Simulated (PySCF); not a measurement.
# doublet SiSe+ at 6 levels

Aim: a comparison of 6 runs (UHF/STO-3G, UHF/3-21G, UB3LYP/6-31G*, U-wB97M-V/aug-cc-pVTZ, UB2PLYP/aug-cc-pVTZ, USCS-MP2/aug-cc-pVTZ) of doublet SiSe+. Input form: a Python script.

Program for the calculation: PySCF 2.14.0.

2 further runs of the same task are left out: 2 set aside as unsound or not needed.

## 1. The structure to begin with

SiSe+: 2 atoms, total charge +1, spin state doublet. As SMILES of the parent species, `[Si][Se]`. The coordinates come from a PBE0-D4/def2-TZVP relaxation. That shape belongs to the parent species and isn't relaxed for this state.

Bond lengths: Si1–Se2 2.062 Å.

## 2. A single-point energy at UHF/STO-3G (run 1)

job.py reads:

```python
from pyscf import gto, scf

mol = gto.Mole()
mol.atom = [
    ('Si', (0.000000, 0.000000, 0.031440)),
    ('Se', (-0.000000, -0.000000, 2.093090)),
]
mol.spin = 1
mol.verbose = 3
mol.max_memory = 1860
mol.basis = 'sto-3g'
mol.charge = 1
mol.build()

calc0 = scf.UHF(mol)
calc0.conv_tol = 1e-10
calc0.kernel()
if not calc0.converged:
    calc0 = calc0.newton().run(calc0.mo_coeff, calc0.mo_occ)

energy = calc0.e_tot
print('Final energy', energy)
```

Run with:

```
$ OMP_NUM_THREADS=1 python job.py
```

What it wrote:

```text
converged SCF energy = -2658.90496113851  <S^2> = 0.77731858  2S+1 = 2.0271345
Final energy -2658.904961138511
```

Run time: 0.54 s. Hardware: 1 thread of Arm Neoverse V2, shared host; peak memory 0.1 GiB.

## 3. The energy at UHF/3-21G (run 2)

input.py reads:

```python
from pyscf import gto, scf

mol = gto.Mole()
mol.atom = '''
Si     0.000000     0.000000     0.059413
Se     0.000000     0.000000     3.955367
'''
mol.basis = '3-21g'
mol.verbose = 3
mol.charge = 1
mol.unit = 'bohr'
mol.max_memory = 1860
mol.spin = 1
mol.build()

mf = scf.UHF(mol)
mf.conv_tol = 1e-10
mf.kernel()
if not mf.converged:
    mf = mf.newton().run(mf.mo_coeff, mf.mo_occ)

e_tot = mf.e_tot
print('E = %.10f Eh' % e_tot)
```

Run with:

```
$ OMP_NUM_THREADS=1 python input.py
```

What it wrote:

```text
SCF not converged.
SCF energy = -2675.54344306963 after 50 cycles  <S^2> = 0.7810836  2S+1 = 2.0308457
converged SCF energy = -2675.54558140574  <S^2> = 1.2131377  2S+1 = 2.4192046
E = -2675.5455814057 Eh
```

Run time: 0.94 s. Hardware: 1 thread of Arm Neoverse V2, shared host; peak memory 0.12 GiB.

Runs 3 to 4 aren't shown in full; the table further down has their settings and results.

## 4. The energy at UB2PLYP/aug-cc-pVTZ (run 5)

run.py reads:

```python
from pyscf import gto, dft, mp

molecule = gto.M(
    atom=[
    ('Si', (0.000000, 0.000000, 0.031440)),
    ('Se', (-0.000000, -0.000000, 2.093090)),
],
    max_memory=1860,
    charge=1,
    basis='aug-cc-pvtz',
    verbose=3,
    spin=1,
)

mf = dft.UKS(molecule, xc='0.53*HF + 0.47*B88, 0.73*LYP')
mf.conv_tol = 1e-10
mf.grids.level = 5
mf.kernel()
if not mf.converged:
    mf = mf.newton().run(mf.mo_coeff, mf.mo_occ)

pt = mp.MP2(mf, frozen=14).run()
energy = mf.e_tot + 0.27 * pt.e_corr
print('PT2 part  %.8f' % (0.27 * pt.e_corr))
print(f'total energy: {energy:.8f} hartree')
```

Run with:

```
$ OMP_NUM_THREADS=1 python run.py
```

What it wrote:

```text
converged SCF energy = -2690.13974936663  <S^2> = 0.76478501  2S+1 = 2.0147308
E(UMP2) = -2690.50619687787  E_corr = -0.366447511238049
E(SCS-UMP2) = -2690.49022403933  E_corr = -0.350474672697111
PT2 part  -0.09894083
total energy: -2690.23869019 hartree
```

It took 22 s on 1 thread of Arm Neoverse V2, shared host; peak memory 0.55 GiB.

## 5. The energy at USCS-MP2/aug-cc-pVTZ (run 6)

job.py reads:

```python
from pyscf import gto, scf, mp

mol = gto.M(
    atom='''
Si   0.000000   0.000000   0.031440
Se   0.000000   0.000000   2.093090
''',
    basis='aug-cc-pvtz',
    max_memory=1860,
    verbose=4,
    charge=1,
    spin=1,
)

mf = scf.UHF(mol)
mf.conv_tol = 1e-10
mf.kernel()
if not mf.converged:
    mf = mf.newton().run(mf.mo_coeff, mf.mo_occ)

pt = mp.MP2(mf, frozen=14).run()
energy = mf.e_tot + 1.2 * pt.e_corr_os + pt.e_corr_ss / 3
print('E = %.10f Eh' % energy)
```

Run with:

```
$ OMP_NUM_THREADS=1 python job.py
```

What it wrote:

```text
PySCF version 2.14.0

[INPUT] num. atoms = 2
[INPUT] num. electrons = 47
[INPUT] charge = 1
[INPUT] spin (= nelec alpha-beta = 2S) = 1
[INPUT] symmetry False subgroup None
[INPUT] Mole.unit = angstrom
[INPUT] Symbol           X                Y                Z      unit          X                Y                Z       unit  Magmom
[INPUT]  1 Si     0.000000000000   0.000000000000   0.031440000000 AA    0.000000000000   0.000000000000   0.059412989356 Bohr   0.0
[INPUT]  2 Se     0.000000000000   0.000000000000   2.093090000000 AA    0.000000000000   0.000000000000   3.955366854066 Bohr   0.0

nuclear repulsion = 122.178038172299
number of shells = 27
number of NR pGTOs = 202
number of NR cGTOs = 109
basis = aug-cc-pvtz
ecp = {}

[... 97 lines left out ...]
converged SCF energy = -2688.50388059107  <S^2> = 0.80096072  2S+1 = 2.0503275
[... 1 line left out ...]
******** <class 'pyscf.mp.ump2.UMP2'> ********
nocc = (np.int64(10), np.int64(9)), nmo = (95, 95)
frozen orbitals 14
E(UMP2) = -2688.78779402062  E_corr = -0.283913429547463
E(SCS-UMP2) = -2688.77553313462  E_corr = -0.271652543552473
E_corr(same-spin) = -0.0796656598897881
E_corr(oppo-spin) = -0.204247769657675
E = -2688.7755331346 Eh
```

It took 6.9 s on 1 thread of Arm Neoverse V2, shared host; peak memory 0.3 GiB.

## 6. The series

```tsv
run	level	integration grid	nlc grid	energy (Eh)	HOMO energy (eV)	LUMO energy (eV)	⟨S²⟩	wall time
1	UHF/STO-3G	–	–	-2658.904961	-14.59	-6.35	0.777	0.54 s
2	UHF/3-21G	–	–	-2675.545581	-16.41	-8.30	1.213	0.94 s
3	UB3LYP/6-31G* (spherical functions)	5	–	-2690.421639	-14.25	-12.70	0.756	6.9 s
4	U-wB97M-V/aug-cc-pVTZ	5	1	-2690.593263	-16.44	-10.42	0.757	72 s
5	UB2PLYP/aug-cc-pVTZ	5	–	-2690.238690	-15.16	-10.99	0.765	22 s
6	USCS-MP2/aug-cc-pVTZ	–	–	-2688.775533	-16.48	-8.52	0.801	6.9 s
```

## 7. What came out

| quantity | value |
| --- | --- |
| run 6: total energy | -2688.77553 Eh |
| run 6: HOMO energy (Hartree–Fock orbitals) (highest over α and β) | -16.48 eV |
| run 6: LUMO energy (Hartree–Fock orbitals) (lowest over α and β) | -8.52 eV |
| run 6: correlation energy (14 core orbitals frozen) | -271.7 mEh |
| run 6: ⟨S²⟩ of the reference determinant | 0.801 |

In words: Totals of different functionals can't be ranked against each other. In run 1 the basis is minimal, so the values are rough. Spin contamination of the reference: run 2 ⟨S²⟩ = 1.21. All runs together took 1.8 min, the longest 72 s.
